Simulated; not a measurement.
# SiRu (triplet): the potential curve near its minimum

Wanted for SiRu (triplet): the potential curve near its minimum. Spin multiplicity 3.

Computed with an electronic-structure code (the levels named in each step, unless a step's input says otherwise).

### Step 1. The starting structure

Bond lengths: Si1–Ru2 2.247 Å.

Coordinates:

```xyz
2

Si    0.0000    0.0000    0.0000
Ru    0.0000    0.0000    2.2474
```

### Step 2. A rough first relaxation, PBE-D4/def2-SVP

This run stands in another session on the same molecule. It ended at:

```xyz
2

Si    0.0000    0.0000    0.0676
Ru    0.0000    0.0000    2.1799
```

### Step 3. Relaxation, PBE0-D4/def2-TZVPP

This run stands in another session on the same molecule. It ended at:

```xyz
2

Si    0.0000    0.0000    0.0849
Ru    0.0000    0.0000    2.1626
```

### Step 4. Bond length 1.8284 Å, PBE0-D4/def2-QZVPP

Contents of input.yaml:

```yaml
crystal:
  periodic: [false, false, false]
  atoms:
    - { symbol: Si, position_ang: [0.0, 0.0, 0.0] }
    - { symbol: Ru, position_ang: [0.0, 0.0, 1.8284] }
magnetization:
  spin_polarized: true
  initial_magnetization: 2
basis:
  gaussian: { orbitals: def2-QZVPP.json }
hamiltonian:
  xc: pbe0
  dispersion: d4
```

Started as:

```sh
$ dft run input.yaml --threads 4 --pin off --max-ram 10240MiB --backend cpu --events-out ev --progress --plain --runs-dir out
```

The program printed (excerpt; [...] marks lines left out):

```text
Warning: RAYON_NUM_THREADS=4 ignored (pool sized by the plan → 4); use --threads N
[...]
Functional definition: PBE0
[...]
846 factors; their error is unknown
[...]
mean field -10453.47062475 eV, -384.1579598428 hartree, gradient 4.5e-5 eV, S^2 2.027397; 4 other end points of the search recorded, 0 dependent functions left out
reference -10453.47065441 eV, -384.1579609328 hartree; 16, 14 occupied and 142, 144 virtual orbitals, 846 factors
Total energy: -10453.51914808 eV, -384.1597430423 hartree
```

It took 7.1 s on 4 threads of Intel Xeon at 2.50GHz (Skylake/Cascade Lake), shared host; peak memory 0.36 GiB.

### Step 5. Bond length 1.9115 Å, PBE0-D4/def2-QZVPP

input.yaml, as its differences from that of step 4:

```diff
@@ -4,3 +4,3 @@
     - { symbol: Si, position_ang: [0.0, 0.0, 0.0] }
-    - { symbol: Ru, position_ang: [0.0, 0.0, 1.8284] }
+    - { symbol: Ru, position_ang: [0.0, 0.0, 1.9115] }
 magnetization:
```

Started as:

```sh
$ dft run input.yaml --threads 4 --pin off --max-ram 10240MiB --backend cpu --events-out ev --progress --plain --runs-dir out
```

The program printed (excerpt; [...] marks lines left out):

```text
Warning: RAYON_NUM_THREADS=4 ignored (pool sized by the plan → 4); use --threads N
[...]
Functional definition: PBE0
[...]
846 factors; their error is unknown
[...]
mean field -10454.04096421 eV, -384.1789194314 hartree, gradient 1.8e-5 eV, S^2 2.043975; 6 other end points of the search recorded, 0 dependent functions left out
reference -10454.04099390 eV, -384.1789205223 hartree; 16, 14 occupied and 142, 144 virtual orbitals, 846 factors
Total energy: -10454.08944287 eV, -384.1807009890 hartree
```

It took 9.5 s on 4 threads of Intel Xeon at 2.50GHz (Skylake/Cascade Lake), shared host; peak memory 0.36 GiB.

### Step 6. Bond length 1.9842 Å, PBE0-D4/def2-QZVPP

input.yaml, as its differences from that of step 5:

```diff
@@ -4,3 +4,3 @@
     - { symbol: Si, position_ang: [0.0, 0.0, 0.0] }
-    - { symbol: Ru, position_ang: [0.0, 0.0, 1.9115] }
+    - { symbol: Ru, position_ang: [0.0, 0.0, 1.9842] }
 magnetization:
```

Started as:

```sh
$ dft run input.yaml --threads 4 --pin off --max-ram 10240MiB --backend cpu --events-out ev --progress --plain --runs-dir out
```

The program printed (excerpt; [...] marks lines left out):

```text
Warning: RAYON_NUM_THREADS=4 ignored (pool sized by the plan → 4); use --threads N
[...]
Functional definition: PBE0
[...]
846 factors; their error is unknown
[...]
mean field -10454.29273548 eV, -384.1881718548 hartree, gradient 1.7e-5 eV, S^2 2.073864; 4 other end points of the search recorded, 0 dependent functions left out
reference -10454.29276522 eV, -384.1881729477 hartree; 16, 14 occupied and 142, 144 virtual orbitals, 846 factors
Total energy: -10454.34118370 eV, -384.1899522941 hartree
```

Wall time 6.6 s (4 threads of Intel Xeon at 2.50GHz (Skylake/Cascade Lake), shared host); peak memory 0.36 GiB.

### Step 7. Bond length 2.0362 Å, PBE0-D4/def2-QZVPP

input.yaml, as its differences from that of step 6:

```diff
@@ -4,3 +4,3 @@
     - { symbol: Si, position_ang: [0.0, 0.0, 0.0] }
-    - { symbol: Ru, position_ang: [0.0, 0.0, 1.9842] }
+    - { symbol: Ru, position_ang: [0.0, 0.0, 2.0362] }
 magnetization:
```

Started as:

```sh
$ dft run input.yaml --threads 4 --pin off --max-ram 10240MiB --backend cpu --events-out ev --progress --plain --runs-dir out
```

The program printed (excerpt; [...] marks lines left out):

```text
Warning: RAYON_NUM_THREADS=4 ignored (pool sized by the plan → 4); use --threads N
[...]
Functional definition: PBE0
[...]
846 factors; their error is unknown
[...]
mean field -10454.36929037 eV, -384.1909851950 hartree, gradient 5.1e-5 eV, S^2 2.111458; 5 other end points of the search recorded, 0 dependent functions left out
reference -10454.36932015 eV, -384.1909862896 hartree; 16, 14 occupied and 142, 144 virtual orbitals, 846 factors
Total energy: -10454.41772993 eV, -384.1927653162 hartree
```

Wall time 8.2 s (4 threads of Intel Xeon at 2.50GHz (Skylake/Cascade Lake), shared host); peak memory 0.35 GiB.

### Step 8. Bond length 2.0777 Å, PBE0-D4/def2-QZVPP

input.yaml, as its differences from that of step 7:

```diff
@@ -4,3 +4,3 @@
     - { symbol: Si, position_ang: [0.0, 0.0, 0.0] }
-    - { symbol: Ru, position_ang: [0.0, 0.0, 2.0362] }
+    - { symbol: Ru, position_ang: [0.0, 0.0, 2.0777] }
 magnetization:
```

Started as:

```sh
$ dft run input.yaml --threads 4 --pin off --max-ram 10240MiB --backend cpu --events-out ev --progress --plain --runs-dir out
```

The program printed (excerpt; [...] marks lines left out):

```text
Warning: RAYON_NUM_THREADS=4 ignored (pool sized by the plan → 4); use --threads N
[...]
Functional definition: PBE0
[...]
846 factors; their error is unknown
[...]
mean field -10454.38334690 eV, -384.1915017630 hartree, gradient 3.1e-5 eV, S^2 2.155030; 4 other end points of the search recorded, 0 dependent functions left out
reference -10454.38337673 eV, -384.1915028592 hartree; 16, 14 occupied and 142, 144 virtual orbitals, 846 factors
Total energy: -10454.43179483 eV, -384.1932821914 hartree
```

Wall time 8.2 s (4 threads of Intel Xeon at 2.50GHz (Skylake/Cascade Lake), shared host); peak memory 0.36 GiB.

### Step 9. Bond length 2.1297 Å, PBE0-D4/def2-QZVPP

input.yaml, as its differences from that of step 8:

```diff
@@ -4,3 +4,3 @@
     - { symbol: Si, position_ang: [0.0, 0.0, 0.0] }
-    - { symbol: Ru, position_ang: [0.0, 0.0, 2.0777] }
+    - { symbol: Ru, position_ang: [0.0, 0.0, 2.1297] }
 magnetization:
```

Started as:

```sh
$ dft run input.yaml --threads 4 --pin off --max-ram 10240MiB --backend cpu --events-out ev --progress --plain --runs-dir out
```

The program printed (excerpt; [...] marks lines left out):

```text
Warning: RAYON_NUM_THREADS=4 ignored (pool sized by the plan → 4); use --threads N
[...]
Functional definition: PBE0
[...]
846 factors; their error is unknown
[...]
mean field -10454.35556502 eV, -384.1904807979 hartree, gradient 7.7e-6 eV, S^2 2.227897; 4 other end points of the search recorded, 0 dependent functions left out
reference -10454.35559491 eV, -384.1904818962 hartree; 16, 14 occupied and 142, 144 virtual orbitals, 846 factors
Total energy: -10454.40405616 eV, -384.1922628145 hartree
```

Wall time 8.3 s (4 threads of Intel Xeon at 2.50GHz (Skylake/Cascade Lake), shared host); peak memory 0.36 GiB.

### Step 10. Bond length 2.192 Å, PBE0-D4/def2-QZVPP

input.yaml, as its differences from that of step 9:

```diff
@@ -4,3 +4,3 @@
     - { symbol: Si, position_ang: [0.0, 0.0, 0.0] }
-    - { symbol: Ru, position_ang: [0.0, 0.0, 2.1297] }
+    - { symbol: Ru, position_ang: [0.0, 0.0, 2.192] }
 magnetization:
```

Started as:

```sh
$ dft run input.yaml --threads 4 --pin off --max-ram 10240MiB --backend cpu --events-out ev --progress --plain --runs-dir out
```

The program printed (excerpt; [...] marks lines left out):

```text
Warning: RAYON_NUM_THREADS=4 ignored (pool sized by the plan → 4); use --threads N
[...]
Functional definition: PBE0
[...]
846 factors; their error is unknown
[...]
mean field -10454.27277154 eV, -384.1874381934 hartree, gradient 2.0e-5 eV, S^2 2.336518; 2 other end points of the search recorded, 0 dependent functions left out
reference -10454.27280149 eV, -384.1874392942 hartree; 16, 14 occupied and 142, 144 virtual orbitals, 846 factors
Total energy: -10454.32139592 eV, -384.1892251064 hartree
```

Wall time 9 s (4 threads of Intel Xeon at 2.50GHz (Skylake/Cascade Lake), shared host); peak memory 0.37 GiB.

### Step 11. Bond length 2.2647 Å, PBE0-D4/def2-QZVPP

input.yaml, as its differences from that of step 10:

```diff
@@ -4,3 +4,3 @@
     - { symbol: Si, position_ang: [0.0, 0.0, 0.0] }
-    - { symbol: Ru, position_ang: [0.0, 0.0, 2.192] }
+    - { symbol: Ru, position_ang: [0.0, 0.0, 2.2647] }
 magnetization:
```

Started as:

```sh
$ dft run input.yaml --threads 4 --pin off --max-ram 10240MiB --backend cpu --events-out ev --progress --plain --runs-dir out
```

The program printed (excerpt; [...] marks lines left out):

```text
Warning: RAYON_NUM_THREADS=4 ignored (pool sized by the plan → 4); use --threads N
[...]
Functional definition: PBE0
[...]
846 factors; their error is unknown
[...]
mean field -10454.12871941 eV, -384.1821443754 hartree, gradient 7.8e-6 eV, S^2 2.477613; 2 other end points of the search recorded, 0 dependent functions left out
reference -10454.12874944 eV, -384.1821454790 hartree; 16, 14 occupied and 142, 144 virtual orbitals, 846 factors
Total energy: -10454.17769846 eV, -384.1839443222 hartree
```

It took 13 s on 4 threads of Intel Xeon at 2.50GHz (Skylake/Cascade Lake), shared host; peak memory 0.47 GiB.

### Step 12. Bond length 2.3686 Å, PBE0-D4/def2-QZVPP

input.yaml, as its differences from that of step 11:

```diff
@@ -4,3 +4,3 @@
     - { symbol: Si, position_ang: [0.0, 0.0, 0.0] }
-    - { symbol: Ru, position_ang: [0.0, 0.0, 2.2647] }
+    - { symbol: Ru, position_ang: [0.0, 0.0, 2.3686] }
 magnetization:
```

Started as:

```sh
$ dft run input.yaml --threads 4 --pin off --max-ram 10240MiB --backend cpu --events-out ev --progress --plain --runs-dir out
```

The program printed (excerpt; [...] marks lines left out):

```text
Warning: RAYON_NUM_THREADS=4 ignored (pool sized by the plan → 4); use --threads N
[...]
Functional definition: PBE0
[...]
846 factors; their error is unknown
[...]
mean field -10453.86709287 eV, -384.1725297774 hartree, gradient 1.5e-5 eV, S^2 2.679785; 13 other end points of the search recorded, 0 dependent functions left out
reference -10453.86712298 eV, -384.1725308840 hartree; 16, 14 occupied and 142, 144 virtual orbitals, 846 factors
Total energy: -10453.91728128 eV, -384.1743741673 hartree
```

It took 35 s on 4 threads of Intel Xeon at 2.50GHz (Skylake/Cascade Lake), shared host; peak memory 0.51 GiB.

### Step 13. Bond length 1.8284 Å, PBE-D4/def2-QZVPP

Contents of input.yaml:

```yaml
crystal:
  periodic: [false, false, false]
  atoms:
    - { symbol: Si, position_ang: [0.0, 0.0, 0.0] }
    - { symbol: Ru, position_ang: [0.0, 0.0, 1.8284] }
magnetization:
  spin_polarized: true
  initial_magnetization: 2
basis:
  gaussian: { orbitals: def2-QZVPP.json }
hamiltonian:
  xc: pbe
  dispersion: d4
```

Started as:

```sh
$ dft run input.yaml --threads 4 --pin off --max-ram 10240MiB --backend cpu --events-out ev --progress --plain --runs-dir out
```

The program printed (excerpt; [...] marks lines left out):

```text
Warning: RAYON_NUM_THREADS=4 ignored (pool sized by the plan → 4); use --threads N
[...]
Functional definition: PBE
[...]
744 factors; their error is unknown
[...]
mean field -10454.18590319 eV, -384.1842458406 hartree, gradient 2.2e-5 eV, S^2 2.015335; 8 other end points of the search recorded, 0 dependent functions left out
reference -10454.18594276 eV, -384.1842472948 hartree; 16, 14 occupied and 142, 144 virtual orbitals, 744 factors
Total energy: -10454.24374931 eV, -384.1863716462 hartree
```

Run time: 16 s. Hardware: 4 threads of Intel Xeon at 2.50GHz (Skylake/Cascade Lake), shared host; peak memory 0.38 GiB.

### Step 14. Bond length 1.9115 Å, PBE-D4/def2-QZVPP

input.yaml, as its differences from that of step 13:

```diff
@@ -4,3 +4,3 @@
     - { symbol: Si, position_ang: [0.0, 0.0, 0.0] }
-    - { symbol: Ru, position_ang: [0.0, 0.0, 1.8284] }
+    - { symbol: Ru, position_ang: [0.0, 0.0, 1.9115] }
 magnetization:
```

Started as:

```sh
$ dft run input.yaml --threads 4 --pin off --max-ram 10240MiB --backend cpu --events-out ev --progress --plain --runs-dir out
```

The program printed (excerpt; [...] marks lines left out):

```text
Warning: RAYON_NUM_THREADS=4 ignored (pool sized by the plan → 4); use --threads N
[...]
Functional definition: PBE
[...]
744 factors; their error is unknown
[...]
mean field -10454.82403526 eV, -384.2076967616 hartree, gradient 3.1e-5 eV, S^2 2.021906; 8 other end points of the search recorded, 0 dependent functions left out
reference -10454.82407484 eV, -384.2076982162 hartree; 16, 14 occupied and 142, 144 virtual orbitals, 744 factors
Total energy: -10454.88181413 eV, -384.2098200958 hartree
```

Run time: 16 s. Hardware: 4 threads of Intel Xeon at 2.50GHz (Skylake/Cascade Lake), shared host; peak memory 0.38 GiB.

### Step 15. Bond length 1.9842 Å, PBE-D4/def2-QZVPP

input.yaml, as its differences from that of step 14:

```diff
@@ -4,3 +4,3 @@
     - { symbol: Si, position_ang: [0.0, 0.0, 0.0] }
-    - { symbol: Ru, position_ang: [0.0, 0.0, 1.9115] }
+    - { symbol: Ru, position_ang: [0.0, 0.0, 1.9842] }
 magnetization:
```

Started as:

```sh
$ dft run input.yaml --threads 4 --pin off --max-ram 10240MiB --backend cpu --events-out ev --progress --plain --runs-dir out
```

The program printed (excerpt; [...] marks lines left out):

```text
Warning: RAYON_NUM_THREADS=4 ignored (pool sized by the plan → 4); use --threads N
[...]
Functional definition: PBE
[...]
744 factors; their error is unknown
[...]
mean field -10455.12546702 eV, -384.2187741742 hartree, gradient 2.2e-5 eV, S^2 2.031351; 7 other end points of the search recorded, 0 dependent functions left out
reference -10455.12550660 eV, -384.2187756288 hartree; 16, 14 occupied and 142, 144 virtual orbitals, 744 factors
Total energy: -10455.18319438 eV, -384.2208956158 hartree
```

It took 18 s on 4 threads of Intel Xeon at 2.50GHz (Skylake/Cascade Lake), shared host; peak memory 0.38 GiB.

### Step 16. Bond length 2.0362 Å, PBE-D4/def2-QZVPP

input.yaml, as its differences from that of step 15:

```diff
@@ -4,3 +4,3 @@
     - { symbol: Si, position_ang: [0.0, 0.0, 0.0] }
-    - { symbol: Ru, position_ang: [0.0, 0.0, 1.9842] }
+    - { symbol: Ru, position_ang: [0.0, 0.0, 2.0362] }
 magnetization:
```

Started as:

```sh
$ dft run input.yaml --threads 4 --pin off --max-ram 10240MiB --backend cpu --events-out ev --progress --plain --runs-dir out
```

The program printed (excerpt; [...] marks lines left out):

```text
Warning: RAYON_NUM_THREADS=4 ignored (pool sized by the plan → 4); use --threads N
[...]
Functional definition: PBE
[...]
744 factors; their error is unknown
[...]
mean field -10455.23036610 eV, -384.2226291445 hartree, gradient 9.8e-6 eV, S^2 2.041433; 8 other end points of the search recorded, 0 dependent functions left out
reference -10455.23040567 eV, -384.2226305987 hartree; 16, 14 occupied and 142, 144 virtual orbitals, 744 factors
Total energy: -10455.28807025 eV, -384.2247497331 hartree
```

Run time: 20 s. Hardware: 4 threads of Intel Xeon at 2.50GHz (Skylake/Cascade Lake), shared host; peak memory 0.38 GiB.

### Step 17. Bond length 2.0777 Å, PBE-D4/def2-QZVPP

input.yaml, as its differences from that of step 16:

```diff
@@ -4,3 +4,3 @@
     - { symbol: Si, position_ang: [0.0, 0.0, 0.0] }
-    - { symbol: Ru, position_ang: [0.0, 0.0, 2.0362] }
+    - { symbol: Ru, position_ang: [0.0, 0.0, 2.0777] }
 magnetization:
```

Started as:

```sh
$ dft run input.yaml --threads 4 --pin off --max-ram 10240MiB --backend cpu --events-out ev --progress --plain --runs-dir out
```

The program printed (excerpt; [...] marks lines left out):

```text
Warning: RAYON_NUM_THREADS=4 ignored (pool sized by the plan → 4); use --threads N
[...]
Functional definition: PBE
[...]
744 factors; their error is unknown
[...]
mean field -10455.26178709 eV, -384.2237838445 hartree, gradient 1.2e-5 eV, S^2 2.052338; 7 other end points of the search recorded, 0 dependent functions left out
reference -10455.26182665 eV, -384.2237852983 hartree; 16, 14 occupied and 142, 144 virtual orbitals, 744 factors
Total energy: -10455.31948956 eV, -384.2259043713 hartree
```

Wall time 22 s (4 threads of Intel Xeon at 2.50GHz (Skylake/Cascade Lake), shared host); peak memory 0.38 GiB.

### Step 18. Bond length 2.1297 Å, PBE-D4/def2-QZVPP

input.yaml, as its differences from that of step 17:

```diff
@@ -4,3 +4,3 @@
     - { symbol: Si, position_ang: [0.0, 0.0, 0.0] }
-    - { symbol: Ru, position_ang: [0.0, 0.0, 2.0777] }
+    - { symbol: Ru, position_ang: [0.0, 0.0, 2.1297] }
 magnetization:
```

Started as:

```sh
$ dft run input.yaml --threads 4 --pin off --max-ram 10240MiB --backend cpu --events-out ev --progress --plain --runs-dir out
```

The program printed (excerpt; [...] marks lines left out):

```text
Warning: RAYON_NUM_THREADS=4 ignored (pool sized by the plan → 4); use --threads N
[...]
Functional definition: PBE
[...]
744 factors; their error is unknown
[...]
mean field -10455.24828159 eV, -384.2232875265 hartree, gradient 1.9e-5 eV, S^2 2.070907; 12 other end points of the search recorded, 0 dependent functions left out
reference -10455.24832113 eV, -384.2232889795 hartree; 16, 14 occupied and 142, 144 virtual orbitals, 744 factors
Total energy: -10455.30601906 eV, -384.2254093394 hartree
```

Run time: 25 s. Hardware: 4 threads of Intel Xeon at 2.50GHz (Skylake/Cascade Lake), shared host; peak memory 0.38 GiB.

### Step 19. Bond length 2.192 Å, PBE-D4/def2-QZVPP

input.yaml, as its differences from that of step 18:

```diff
@@ -4,3 +4,3 @@
     - { symbol: Si, position_ang: [0.0, 0.0, 0.0] }
-    - { symbol: Ru, position_ang: [0.0, 0.0, 2.1297] }
+    - { symbol: Ru, position_ang: [0.0, 0.0, 2.192] }
 magnetization:
```

Started as:

```sh
$ dft run input.yaml --threads 4 --pin off --max-ram 10240MiB --backend cpu --events-out ev --progress --plain --runs-dir out
```

The program printed (excerpt; [...] marks lines left out):

```text
Warning: RAYON_NUM_THREADS=4 ignored (pool sized by the plan → 4); use --threads N
[...]
Functional definition: PBE
[...]
744 factors; their error is unknown
[...]
mean field -10455.17131481 eV, -384.2204590498 hartree, gradient 1.4e-5 eV, S^2 2.102978; 13 other end points of the search recorded, 0 dependent functions left out
reference -10455.17135433 eV, -384.2204605019 hartree; 16, 14 occupied and 142, 144 virtual orbitals, 744 factors
Total energy: -10455.22918809 eV, -384.2225858535 hartree
```

Run time: 23 s. Hardware: 4 threads of Intel Xeon at 2.50GHz (Skylake/Cascade Lake), shared host; peak memory 0.4 GiB.

### Step 20. Bond length 2.2647 Å, PBE-D4/def2-QZVPP

input.yaml, as its differences from that of step 19:

```diff
@@ -4,3 +4,3 @@
     - { symbol: Si, position_ang: [0.0, 0.0, 0.0] }
-    - { symbol: Ru, position_ang: [0.0, 0.0, 2.192] }
+    - { symbol: Ru, position_ang: [0.0, 0.0, 2.2647] }
 magnetization:
```

Started as:

```sh
$ dft run input.yaml --threads 4 --pin off --max-ram 10240MiB --backend cpu --events-out ev --progress --plain --runs-dir out
```

The program printed (excerpt; [...] marks lines left out):

```text
Warning: RAYON_NUM_THREADS=4 ignored (pool sized by the plan → 4); use --threads N
[...]
Functional definition: PBE
[...]
744 factors; their error is unknown
[...]
mean field -10455.02058597 eV, -384.2149198668 hartree, gradient 2.3e-5 eV, S^2 2.158626; 13 other end points of the search recorded, 0 dependent functions left out
reference -10455.02062547 eV, -384.2149213184 hartree; 16, 14 occupied and 142, 144 virtual orbitals, 744 factors
Total energy: -10455.07884975 eV, -384.2170610212 hartree
```

It took 25 s on 4 threads of Intel Xeon at 2.50GHz (Skylake/Cascade Lake), shared host; peak memory 0.39 GiB.

### Step 21. Bond length 2.3686 Å, PBE-D4/def2-QZVPP

input.yaml, as its differences from that of step 20:

```diff
@@ -4,3 +4,3 @@
     - { symbol: Si, position_ang: [0.0, 0.0, 0.0] }
-    - { symbol: Ru, position_ang: [0.0, 0.0, 2.2647] }
+    - { symbol: Ru, position_ang: [0.0, 0.0, 2.3686] }
 magnetization:
```

Started as:

```sh
$ dft run input.yaml --threads 4 --pin off --max-ram 10240MiB --backend cpu --events-out ev --progress --plain --runs-dir out
```

The program printed (excerpt; [...] marks lines left out):

```text
Warning: RAYON_NUM_THREADS=4 ignored (pool sized by the plan → 4); use --threads N
[...]
Functional definition: PBE
[...]
744 factors; their error is unknown
[...]
mean field -10454.73390817 eV, -384.2043846520 hartree, gradient 2.2e-5 eV, S^2 2.277698; 9 other end points of the search recorded, 0 dependent functions left out
reference -10454.73394769 eV, -384.2043861043 hartree; 16, 14 occupied and 142, 144 virtual orbitals, 744 factors
Total energy: -10454.79355356 eV, -384.2065765796 hartree
```

Run time: 29 s. Hardware: 4 threads of Intel Xeon at 2.50GHz (Skylake/Cascade Lake), shared host; peak memory 0.41 GiB.

### Step 22. Bond length 1.8284 Å, r2SCAN-D4/def2-QZVPP

Contents of input.yaml:

```yaml
crystal:
  periodic: [false, false, false]
  atoms:
    - { symbol: Si, position_ang: [0.0, 0.0, 0.0] }
    - { symbol: Ru, position_ang: [0.0, 0.0, 1.8284] }
magnetization:
  spin_polarized: true
  initial_magnetization: 2
basis:
  gaussian: { orbitals: def2-QZVPP.json }
hamiltonian:
  xc: r2scan
  dispersion: d4
```

Started as:

```sh
$ dft run input.yaml --threads 4 --pin off --max-ram 10240MiB --backend cpu --events-out ev --progress --plain --runs-dir out
```

The program printed (excerpt; [...] marks lines left out):

```text
Warning: RAYON_NUM_THREADS=4 ignored (pool sized by the plan → 4); use --threads N
[...]
Functional definition: r2SCAN
[...]
744 factors; their error is unknown
[...]
mean field -10457.55511730 eV, -384.3080621754 hartree, gradient 1.1e-5 eV, S^2 2.034960; 6 other end points of the search recorded, 0 dependent functions left out
reference -10457.55513761 eV, -384.3080629216 hartree; 16, 14 occupied and 142, 144 virtual orbitals, 744 factors
Total energy: -10457.56495965 eV, -384.3084238749 hartree
```

Run time: 34 s. Hardware: 4 threads of Intel Xeon at 2.50GHz (Skylake/Cascade Lake), shared host; peak memory 0.4 GiB.

(Part 1 of 2 ends here.)
